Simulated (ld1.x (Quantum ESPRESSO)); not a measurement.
**How the scale of all radii shapes a PAW potential for Ni**

Aim: generate and test one potential in full, then change the scale of all radii and see what happens to hardness, ghosts and transferability.

The numbers are computed with ld1.x (Quantum ESPRESSO) 7.5 (LDA (PZ), scalar-relativistic, spin-unpolarised reference atom).

1 further run of the same task is left out (it didn't finish).

## 1. Starting point

Typed settings, in words:

| Item | Value |
| --- | --- |
| element | nickel (Ni, Z = 28) |
| type | PAW |
| frozen core | [Ne] |
| valence charge | 18 |
| reference configuration | 3s2 3p6 3d8 4s2 4p0 |
| partial waves | 3s (bound): rcut 1.10, rcutus 1.38 bohr; 4s (bound): rcut 1.10, rcutus 1.38 bohr; 3p (bound): rcut 1.04, rcutus 1.14 bohr; 4p (bound, empty): rcut 1.04, rcutus 1.14 bohr; 3d (bound): rcut 0.96, rcutus 1.10 bohr; 3d channel at 0.35 Ry: rcut 0.96, rcutus 1.10 bohr |
| local potential | all-electron potential smoothed inside 1.34 bohr (lloc = -1) |
| core correction | Bessel-smoothed model core inside 0.65 bohr |
| augmentation charge | PSQ, inside the norm-conserving radii |

## 2. Generation of the first potential

Contents of Ni.in:

```
 &input
   title='Ni', zed=28., rel=1, dft='PZ', iswitch=3,
   config='[Ar] 3d8 4s2 4p0',
   nld=3, rlderiv=1.50, eminld=-10.0, emaxld=5.0, deld=0.04
 /
 &inputp
   pseudotype=3, lpaw=.true., tm=.true., lloc=-1, rcloc=1.34,
   nlcc=.true., new_core_ps=.true., rcore=0.65,
   which_augfun='PSQ', rmatch_augfun_nc=.true.,
   file_pseudopw='Ni.UPF', file_wfcaegen='ae.wfc', file_wfcncgen='nc.wfc', file_beta='beta', file_chi='chi', file_wfcusgen='us.wfc'
 /
6
3S  1  0   2.00   0.00  1.10  1.38  0.0
4S  2  0   2.00   0.00  1.10  1.38  0.0
3P  2  1   6.00   0.00  1.04  1.14  0.0
4P  3  1   0.00   0.00  1.04  1.14  0.0
3D  3  2   8.00   0.00  0.96  1.10  0.0
3D  3  2   0.00   0.35  0.96  1.10  0.0
 &test
   configts(1)='3s2 3p6 3d8 4s2 4p0'
 /
```

The run is started by

```
ld1.x < Ni.in > Ni.out
```

Output in Ni.out (without the banner and most projector matrices):

```text
     Program LD1 v.7.5
     --------------------------- All-electron run ----------------------------

     Ni
     scalar relativistic calculation

     atomic number is 28.00
     dft =PZ   lsd =0 sic =0 latt =0  beta=0.20 tr2=1.0E-14
     Exchange-correlation= PZ
                           (   1   1   0   0   0   0   0)
     mesh =1195 r(mesh) =  98.77016 a.u. xmin = -7.00 dx = 0.01250
     1 Ry =  13.60569312 eV, c = 137.03599908

     n l     nl                  e(Ry)          e(Ha)          e(eV)
     1 0     1S 1( 2.00)      -602.3315      -301.1658     -8195.1378
     2 0     2S 1( 2.00)       -72.0170       -36.0085      -979.8406
     2 1     2P 1( 6.00)       -62.0451       -31.0226      -844.1671
     3 0     3S 1( 2.00)        -8.1215        -4.0607      -110.4982
     3 1     3P 1( 6.00)        -5.2373        -2.6186       -71.2568
     3 2     3D 1( 8.00)        -0.6716        -0.3358        -9.1379
     4 0     4S 1( 2.00)        -0.4311        -0.2156        -5.8660
     4 1     4P 1( 0.00)        -0.0986        -0.0493        -1.3419

     final scf error:  8.2E-15 reached in  33 iterations

     Etot =   -3036.111944 Ry,   -1518.055972 Ha,  -41308.407400 eV

     Ekin =    3076.963985 Ry,    1538.481993 Ha,   41864.227733 eV
     Encl =   -7292.256356 Ry,   -3646.128178 Ha,  -99216.202148 eV
     Eh   =    1300.582333 Ry,     650.291167 Ha,   17695.324110 eV
     Exc  =    -121.401907 Ry,     -60.700954 Ha,   -1651.757096 eV

     normalization and overlap integrals

     s(1S/1S) =  1.000000  <r> =   0.0542  <r2> =    0.0039  r(max) =   0.0353
     s(2S/2S) =  1.000000  <r> =   0.2454  <r2> =    0.0711  r(max) =   0.2055
     s(2P/2P) =  1.000000  <r> =   0.2155  <r2> =    0.0570  r(max) =   0.1641
     s(3S/3S) =  1.000000  <r> =   0.7415  <r2> =    0.6357  r(max) =   0.6410
     s(3P/3P) =  1.000000  <r> =   0.7794  <r2> =    0.7184  r(max) =   0.6491
     s(3D/3D) =  1.000000  <r> =   1.0112  <r2> =    1.3888  r(max) =   0.6252
     s(4S/4S) =  1.000000  <r> =   2.7825  <r2> =    9.0536  r(max) =   2.2096
     s(4P/4P) =  1.000000  <r> =   4.2142  <r2> =   21.5588  r(max) =   3.1355

     ------------------------ End of All-electron run ------------------------

     --------------------- Generating PAW atomic setup --------------------

      Generating local potential from pseudized AE potential:
      Matching radius rcloc =   1.3400

      Local pseudo, rcloc= 1.340 Estimated cut-off energy=    13.82 Ry

      Computing core charge for nlcc:

       r > 0.66 : true rho core
      Core charge pseudized with two Bessel functions
      Integrated core pseudo-charge :   0.94
      Wfc-us  3S rcutus= 1.374  Estimated cut-off energy=    29.39 Ry
      Wfc-us  4S rcutus= 1.374  Estimated cut-off energy=    60.69 Ry
      Wfc-us  3P rcutus= 1.153  Estimated cut-off energy=    62.22 Ry
      Wfc-us  4P rcutus= 1.153  Estimated cut-off energy=   110.79 Ry
      Wfc-us  3D rcutus= 1.097  Estimated cut-off energy=    95.22 Ry
      Wfc-us  3D rcutus= 1.097  Estimated cut-off energy=   101.15 Ry

     Required augmentation: PSQ   radius:    1.380000

     Q pseudized with Bessel functions
     Expected ecutrho=     492.8766 due to l1=  2   l2=  2

     Estimated PAW energy = -423.620890 Ryd

     The PAW screened D coefficients
    -0.40090     2.15688     0.00000     0.00000     0.00000     0.00000
     2.15688     0.79180     0.00000     0.00000     0.00000     0.00000
     0.00000     0.00000    -4.15530    -0.57091     0.00000     0.00000
     0.00000     0.00000    -0.57091    -0.16759     0.00000     0.00000
     0.00000     0.00000     0.00000     0.00000    -3.35662    -2.06949
     0.00000     0.00000     0.00000     0.00000    -2.06949    -1.26822

     The PAW descreened D coefficients (US)
     0.14093    -0.96648     0.00000     0.00000     0.00000     0.00000
    -0.96648    -1.97116     0.00000     0.00000     0.00000     0.00000
     0.00000     0.00000    -1.18375    -0.59941     0.00000     0.00000
     0.00000     0.00000    -0.59941    -0.30744     0.00000     0.00000
     0.00000     0.00000     0.00000     0.00000     2.55635     0.04141
     0.00000     0.00000     0.00000     0.00000     0.04141     0.56967

     ------------------- End of pseudopotential generation -------------------

     [... the all-electron block is printed once more ...]


     Computing logarithmic derivative in   1.50918
     Computing logarithmic derivative in   1.50918
     Computing the partial wave expansion
     R is outside the sphere for l=    0 j= 0.00
     R is outside the sphere for l=    0 j= 0.00
     R is outside the sphere for l=    1 j= 0.00
     R is outside the sphere for l=    1 j= 0.00
     R is outside the sphere for l=    2 j= 0.00
     R is outside the sphere for l=    2 j= 0.00

     ---------------------- Testing the pseudopotential ----------------------

     Ni
     scalar relativistic calculation

     atomic number is 28.00   valence charge is 18.00
     dft = SLA  PZ   NOGX NOGC   lsd =0 sic =0 latt =0  beta=0.20 tr2=1.0E-14
     mesh =1195 r(mesh) =  98.77016 xmin = -7.00 dx = 0.01250

     n l     nl             e AE (Ry)        e PS (Ry)    De AE-PS (Ry)
     1 0     3S   1( 2.00)       -8.12147       -8.12144       -0.00003
     2 1     3P   1( 6.00)       -5.23728       -5.23726       -0.00002
     3 2     3D   1( 8.00)       -0.67162       -0.67161       -0.00001
     2 0     4S   1( 2.00)       -0.43115       -0.43114       -0.00001
     3 1     4P   1( 0.00)       -0.09863       -0.09862       -0.00001

     eps = 1.5E-15  iter = 10

     Etot =   -3036.111944 Ry,   -1518.055972 Ha,  -41308.407400 eV
     Etotps =  -423.620909 Ry,    -211.810454 Ha,   -5763.656086 eV

     Ekin =     381.468376 Ry,     190.734188 Ha,    5190.141655 eV
     Encl =    -980.089815 Ry,    -490.044907 Ha,  -13334.801254 eV
     Ehrt =     296.402573 Ry,     148.201287 Ha,    4032.762450 eV
     Ecxc =    -121.402043 Ry,     -60.701021 Ha,   -1651.758937 eV
     (Ecc =      -1.787103 Ry,      -0.893551 Ha,     -24.314769 eV)

     ---------------------- End of pseudopotential test ----------------------
```

It took 4.3 s on 1 thread, shared host. (Generation and the later configuration tests together.)

All-electron and pseudo partial waves u(r) = r·R(r), from the program's wave files:

```csv
r (bohr),3d AE,3d PS,3s AE,3s PS
0.069,0.0399,0.0027,0.0177,0.2159
0.138,0.1852,0.0207,-0.6316,0.4240
0.207,0.3822,0.0661,-0.6066,0.6167
0.276,0.5750,0.1444,-0.1825,0.7877
0.345,0.7345,0.2539,0.3281,0.9314
0.414,0.8513,0.3859,0.7612,1.0440
0.483,0.9267,0.5263,1.0615,1.1232
0.552,0.9671,0.6592,1.2309,1.1684
0.621,0.9799,0.7699,1.2938,1.1806
0.690,0.9725,0.8481,1.2802,1.1627
0.759,0.9510,0.8897,1.2160,1.1184
0.828,0.9202,0.8973,1.1225,1.0528
0.897,0.8835,0.8785,1.0146,0.9713
0.966,0.8434,0.8436,0.9025,0.8796
1.035,0.8019,0.8021,0.7931,0.7832
1.104,0.7600,0.7600,0.6902,0.6873
1.173,0.7187,0.7187,0.5960,0.5958
1.242,0.6784,0.6784,0.5114,0.5116
1.311,0.6396,0.6396,0.4366,0.4366
1.380,0.6025,0.6025,0.3711,0.3711
1.449,0.5671,0.5671,0.3143,0.3143
1.518,0.5336,0.5336,0.2653,0.2653
1.587,0.5020,0.5020,0.2235,0.2235
1.656,0.4721,0.4721,0.1877,0.1877
1.725,0.4439,0.4439,0.1574,0.1574
1.794,0.4174,0.4174,0.1318,0.1318
```

## 3. Testing the new file in other configurations

Contents of Ni.test.in:

```
 &input
   title='Ni', zed=28., rel=1, dft='PZ', iswitch=2,
   config='[Ar] 3d8 4s2 4p0'
 /
 &test
   file_pseudo='Ni.UPF', nconf=10,
   configts(1)='3s2 3p6 3d8 4s2 4p0',
   configts(2)='3s2 3p6 3d8 4s1 4p0',
   configts(3)='3s2 3p6 3d8 4s0 4p0',
   configts(4)='3s2 3p6 3d7 4s0 4p0',
   configts(5)='3s2 3p6 3d6 4s0 4p0',
   configts(6)='3s2 3p6 3d7 4s2 4p1',
   configts(7)='3s1 3p6 3d8 4s2 4p0',
   configts(8)='3s2 3p6 3d7 4s2 4p0',
   configts(9)='3s2 3p6 3d8 4s2 4p0', lsdts(9)=1,
   configts(10)='3s2 3p6 3d8 4s1 4p0', lsdts(10)=1
 /
```

The run is started by

```
ld1.x < Ni.test.in > Ni.test.out
```

Ni.test.out, the pseudopotential blocks:

```text
     ---------------------- Testing the pseudopotential ----------------------

     Ni
     scalar relativistic calculation

     atomic number is 28.00   valence charge is 18.00
     dft =SLA  PZ   NOGX NOGC   lsd =0 sic =0 latt =0  beta=0.20 tr2=1.0E-14
     mesh =1195 r(mesh) =  98.77016 xmin = -7.00 dx = 0.01250

     n l     nl             e AE (Ry)        e PS (Ry)    De AE-PS (Ry)
     1 0     3S   1( 2.00)       -8.12147       -8.12144       -0.00003
     2 1     3P   1( 6.00)       -5.23728       -5.23726       -0.00002
     3 2     3D   1( 8.00)       -0.67162       -0.67161       -0.00001
     2 0     4S   1( 2.00)       -0.43115       -0.43114       -0.00001
     3 1     4P   1( 0.00)       -0.09863       -0.09862       -0.00001

     eps = 1.6E-15  iter = 10

     Etot =   -3036.111944 Ry,   -1518.055972 Ha,  -41308.407400 eV
     Etotps =  -423.620909 Ry,    -211.810454 Ha,   -5763.656086 eV

     Ekin =     381.468376 Ry,     190.734188 Ha,    5190.141655 eV
     Encl =    -980.089815 Ry,    -490.044907 Ha,  -13334.801254 eV
     Ehrt =     296.402573 Ry,     148.201287 Ha,    4032.762450 eV
     Ecxc =    -121.402043 Ry,     -60.701021 Ha,   -1651.758937 eV
     (Ecc =      -1.787103 Ry,      -0.893551 Ha,     -24.314769 eV)

     ---------------------- End of pseudopotential test ----------------------

     ---------------------- Testing the pseudopotential ----------------------

     Ni
     [...]
     n l     nl             e AE (Ry)        e PS (Ry)    De AE-PS (Ry)
     1 0     3S   1( 2.00)       -8.79690       -8.79696        0.00006
     2 1     3P   1( 6.00)       -5.91349       -5.91356        0.00008
     3 2     3D   1( 8.00)       -1.34216       -1.34220        0.00004
     2 0     4S   1( 1.00)       -0.99315       -0.99312       -0.00002
     3 1     4P   1( 0.00)       -0.57324       -0.57322       -0.00002

     eps = 2.2E-15  iter = 16

     Etot =   -3035.406302 Ry,   -1517.703151 Ha,  -41298.806649 eV
     Etotps =  -422.915207 Ry,    -211.457603 Ha,   -5754.054521 eV
     dEtot_ae =       0.705642 Ry
     dEtot_ps =       0.705702 Ry,   Delta E=      -0.000060 Ry

     [...]
     ---------------------- End of pseudopotential test ----------------------

     ---------------------- Testing the pseudopotential ----------------------

     Ni
     [...]
     n l     nl             e AE (Ry)        e PS (Ry)    De AE-PS (Ry)
     1 0     3S   1( 2.00)       -9.57496       -9.57502        0.00005
     2 1     3P   1( 6.00)       -6.69209       -6.69218        0.00009
     3 2     3D   1( 8.00)       -2.10990       -2.10976       -0.00014
     2 0     4S   1( 0.00)       -1.60533       -1.60531       -0.00002
     3 1     4P   1( 0.00)       -1.10670       -1.10668       -0.00002

     eps = 6.4E-16  iter = 16

     Etot =   -3034.108361 Ry,   -1517.054180 Ha,  -41281.147256 eV
     Etotps =  -421.617162 Ry,    -210.808581 Ha,   -5736.393725 eV
     dEtot_ae =       2.003584 Ry
     dEtot_ps =       2.003747 Ry,   Delta E=      -0.000163 Ry

     [...]
     ---------------------- End of pseudopotential test ----------------------

     ---------------------- Testing the pseudopotential ----------------------

     Ni
     [...]
     n l     nl             e AE (Ry)        e PS (Ry)    De AE-PS (Ry)
     1 0     3S   1( 2.00)      -11.03008      -11.02773       -0.00235
     2 1     3P   1( 6.00)       -8.13124       -8.12895       -0.00229
     3 2     3D   1( 7.00)       -3.48270       -3.47943       -0.00327
     2 0     4S   1( 0.00)       -2.46620       -2.46582       -0.00038
     3 1     4P   1( 0.00)       -1.86648       -1.86691        0.00043

     eps = 2.7E-15  iter = 20

     Etot =   -3031.330247 Ry,   -1515.665124 Ha,  -41243.349100 eV
     Etotps =  -418.840999 Ry,    -209.420499 Ha,   -5698.622093 eV
     dEtot_ae =       4.781697 Ry
     dEtot_ps =       4.779910 Ry,   Delta E=       0.001787 Ry

     [...]
     ---------------------- End of pseudopotential test ----------------------

     ---------------------- Testing the pseudopotential ----------------------

     Ni
     [...]
     n l     nl             e AE (Ry)        e PS (Ry)    De AE-PS (Ry)
     1 0     3S   1( 2.00)      -12.68074      -12.67660       -0.00414
     2 1     3P   1( 6.00)       -9.76211       -9.75899       -0.00312
     3 2     3D   1( 6.00)       -5.05494       -5.05070       -0.00424
     2 0     4S   1( 0.00)       -3.43060       -3.42994       -0.00066
     3 1     4P   1( 0.00)       -2.74049       -2.74289        0.00240

     eps = 7.5E-15  iter = 21

     Etot =   -3027.077101 Ry,   -1513.538551 Ha,  -41185.482099 eV
     Etotps =  -414.591429 Ry,    -207.295714 Ha,   -5640.803749 eV
     dEtot_ae =       9.034843 Ry
     dEtot_ps =       9.029480 Ry,   Delta E=       0.005363 Ry

     [...]
     ---------------------- End of pseudopotential test ----------------------

     ---------------------- Testing the pseudopotential ----------------------

     Ni
     [...]
     n l     nl             e AE (Ry)        e PS (Ry)    De AE-PS (Ry)
     1 0     3S   1( 2.00)       -8.72798       -8.72518       -0.00280
     2 1     3P   1( 6.00)       -5.83079       -5.82823       -0.00256
     3 2     3D   1( 7.00)       -1.20890       -1.20563       -0.00327
     2 0     4S   1( 2.00)       -0.60789       -0.60775       -0.00013
     3 1     4P   1( 1.00)       -0.20263       -0.20272        0.00009

     eps = 5.9E-15  iter = 21

     Etot =   -3035.328773 Ry,   -1517.664387 Ha,  -41297.751819 eV
     Etotps =  -422.839607 Ry,    -211.419803 Ha,   -5753.025931 eV
     dEtot_ae =       0.783171 Ry
     dEtot_ps =       0.781302 Ry,   Delta E=       0.001869 Ry

     [...]
     ---------------------- End of pseudopotential test ----------------------

     ---------------------- Testing the pseudopotential ----------------------

     Ni
     [...]
     n l     nl             e AE (Ry)        e PS (Ry)    De AE-PS (Ry)
     1 0     3S   1( 1.00)       -9.40090       -9.39857       -0.00234
     2 1     3P   1( 6.00)       -6.50117       -6.49934       -0.00184
     3 2     3D   1( 8.00)       -1.85819       -1.85521       -0.00298
     2 0     4S   1( 2.00)       -1.13066       -1.13067        0.00002
     3 1     4P   1( 0.00)       -0.66315       -0.66338        0.00023

     eps = 5.9E-15  iter = 25

     Etot =   -3027.375866 Ry,   -1513.687933 Ha,  -41189.546996 eV
     Etotps =  -414.884191 Ry,    -207.442096 Ha,   -5644.786986 eV
     dEtot_ae =       8.736079 Ry
     dEtot_ps =       8.736718 Ry,   Delta E=      -0.000639 Ry

     [...]
     ---------------------- End of pseudopotential test ----------------------

     ---------------------- Testing the pseudopotential ----------------------

     Ni
     [...]
     n l     nl             e AE (Ry)        e PS (Ry)    De AE-PS (Ry)
     1 0     3S   1( 2.00)       -9.30742       -9.30493       -0.00249
     2 1     3P   1( 6.00)       -6.41036       -6.40811       -0.00225
     3 2     3D   1( 7.00)       -1.78628       -1.78331       -0.00297
     2 0     4S   1( 2.00)       -1.12277       -1.12269       -0.00008
     3 1     4P   1( 0.00)       -0.65964       -0.65986        0.00021

     eps = 2.1E-15  iter = 23

     Etot =   -3034.906108 Ry,   -1517.453054 Ha,  -41292.001163 eV
     Etotps =  -422.416746 Ry,    -211.208373 Ha,   -5747.272616 eV
     dEtot_ae =       1.205836 Ry
     dEtot_ps =       1.204163 Ry,   Delta E=       0.001673 Ry

     [...]
     ---------------------- End of pseudopotential test ----------------------

     ---------------------- Testing the pseudopotential ----------------------

     Ni
     [...]
     n l     nl             e AE (Ry)        e PS (Ry)    De AE-PS (Ry)
     1 0     3S   1( 1.00)       -8.19090       -8.19085       -0.00005
     2 1     3P   1( 3.00)       -5.30492       -5.30484       -0.00008
     3 2     3D   1( 5.00)       -0.73198       -0.73195       -0.00003
     2 0     4S   1( 1.00)       -0.44254       -0.44256        0.00002
     3 1     4P   1( 0.00)       -0.10262       -0.10263        0.00000
     1 0     3S   2( 1.00)       -8.03468       -8.03491        0.00023
     2 1     3P   2( 3.00)       -5.15295       -5.15314        0.00018
     3 2     3D   2( 3.00)       -0.59791       -0.59784       -0.00008
     2 0     4S   2( 1.00)       -0.41875       -0.41871       -0.00005
     3 1     4P   2( 0.00)       -0.09479       -0.09478       -0.00001

     eps = 1.0E-14  iter = 34

     Etot =   -3036.178997 Ry,   -1518.089499 Ha,  -41309.319706 eV
     Etotps =  -423.687978 Ry,    -211.843989 Ha,   -5764.568612 eV
     dEtot_ae =      -0.067053 Ry
     dEtot_ps =      -0.067069 Ry,   Delta E=       0.000016 Ry

     [...]
     ---------------------- End of pseudopotential test ----------------------

     ---------------------- Testing the pseudopotential ----------------------

     Ni
     [...]
     n l     nl             e AE (Ry)        e PS (Ry)    De AE-PS (Ry)
     1 0     3S   1( 1.00)       -8.86112       -8.86124        0.00011
     2 1     3P   1( 3.00)       -5.97656       -5.97664        0.00008
     3 2     3D   1( 5.00)       -1.40327       -1.40338        0.00011
     2 0     4S   1( 1.00)       -1.03277       -1.03278        0.00001
     3 1     4P   1( 0.00)       -0.60330       -0.60329       -0.00001
     1 0     3S   2( 1.00)       -8.70193       -8.70239        0.00045
     2 1     3P   2( 3.00)       -5.82008       -5.82045        0.00037
     3 2     3D   2( 3.00)       -1.25181       -1.25182        0.00001
     2 0     4S   2( 0.00)       -0.92807       -0.92799       -0.00007
     3 1     4P   2( 0.00)       -0.52107       -0.52104       -0.00004

     eps = 9.0E-16  iter = 36

     Etot =   -3035.506957 Ry,   -1517.753478 Ha,  -41300.176124 eV
     Etotps =  -423.015930 Ry,    -211.507965 Ha,   -5755.424930 eV
     dEtot_ae =       0.604988 Ry
     dEtot_ps =       0.604979 Ry,   Delta E=       0.000009 Ry

     [...]
     ---------------------- End of pseudopotential test ----------------------
```

Energies count from the reference configuration 3s2 3p6 3d8 4s2 4p0; the error is all-electron less pseudo. Spin-polarised rows fill open shells by Hund's rule and count from the unpolarised reference.

```tsv
valence configuration	charge	ΔE all-electron (eV)	error AE − PS (meV)
3s2 3p6 3d8 4s1 4p0	+1	9.601	-0.8
3s2 3p6 3d8 4s0 4p0	+2	27.260	-2.2
3s2 3p6 3d7 4s0 4p0	+3	65.058	+24
3s2 3p6 3d6 4s0 4p0	+4	122.925	+73
3s2 3p6 3d7 4s2 4p1	0	10.656	+25
3s1 3p6 3d8 4s2 4p0	+1	118.860	-8.7
3s2 3p6 3d7 4s2 4p0	+1	16.406	+23
3s2 3p6 3d8 4s2 4p0 (spin-polarised)	0	-0.912	+0.2
3s2 3p6 3d8 4s1 4p0 (spin-polarised)	+1	8.231	+0.1
```

## 4. Logarithmic derivatives

Taken from the files of the generation run. The phase is arctan(r·u′/u) with u = r·R, unwrapped, with energies in Ry. A pole is an energy at which the radial function vanishes at the test radius. The pseudo phase is shifted by a multiple of π to meet the all-electron one at the reference energy. Levels narrower than the energy grid can be missing from the poles. Left out: s, where the overlap operator is not positive , so their phases aren't trusted. The last column is the largest difference on the grid between −1 and +1 Ry.

| channel | radius (bohr) | reference (Ry) | poles AE | poles PS | window around the reference with phases within 0.05 rad (Ry) | largest difference near zero (rad) |
| --- | --- | --- | --- | --- | --- | --- |
| p | 1.51 | -0.10 | -4.67 | -4.67 | the whole range | 0.000 |
| d | 1.51 | -0.67 | 0.35 | 0.35 | the whole range | 0.000 |

Phases (rad) along the scan:

| E (Ry) | p AE | p PS | d AE | d PS |
| --- | --- | --- | --- | --- |
| -10.00 | 1.323 | 1.323 | 1.362 | 1.362 |
| -9.52 | 1.312 | 1.312 | 1.357 | 1.357 |
| -9.04 | 1.299 | 1.299 | 1.351 | 1.351 |
| -8.56 | 1.282 | 1.282 | 1.345 | 1.345 |
| -8.08 | 1.260 | 1.260 | 1.338 | 1.338 |
| -7.60 | 1.230 | 1.230 | 1.330 | 1.330 |
| -7.12 | 1.183 | 1.183 | 1.322 | 1.322 |
| -6.64 | 1.099 | 1.099 | 1.312 | 1.312 |
| -6.16 | 0.889 | 0.889 | 1.301 | 1.301 |
| -5.68 | -0.064 | -0.065 | 1.289 | 1.289 |
| -5.20 | -1.290 | -1.290 | 1.274 | 1.274 |
| -4.72 | -1.556 | -1.556 | 1.256 | 1.256 |
| -4.24 | -1.656 | -1.656 | 1.235 | 1.235 |
| -3.76 | -1.712 | -1.712 | 1.207 | 1.207 |
| -3.28 | -1.751 | -1.751 | 1.171 | 1.170 |
| -2.80 | -1.783 | -1.783 | 1.117 | 1.117 |
| -2.32 | -1.811 | -1.811 | 1.033 | 1.033 |
| -1.84 | -1.838 | -1.838 | 0.873 | 0.873 |
| -1.36 | -1.866 | -1.866 | 0.474 | 0.474 |
| -0.88 | -1.896 | -1.896 | -0.527 | -0.527 |
| -0.40 | -1.930 | -1.930 | -1.237 | -1.237 |
| 0.08 | -1.969 | -1.969 | -1.492 | -1.492 |
| 0.56 | -2.015 | -2.015 | -1.616 | -1.616 |
| 1.04 | -2.072 | -2.072 | -1.693 | -1.693 |
| 1.52 | -2.145 | -2.145 | -1.752 | -1.752 |
| 2.00 | -2.240 | -2.241 | -1.802 | -1.803 |
| 2.48 | -2.371 | -2.372 | -1.851 | -1.851 |
| 2.96 | -2.553 | -2.555 | -1.903 | -1.903 |
| 3.44 | -2.805 | -2.808 | -1.961 | -1.962 |
| 3.92 | -3.127 | -3.133 | -2.031 | -2.032 |
| 4.40 | -3.470 | -3.478 | -2.121 | -2.122 |
| 4.88 | -3.768 | -3.776 | -2.243 | -2.244 |

[end of part 1 of 2]
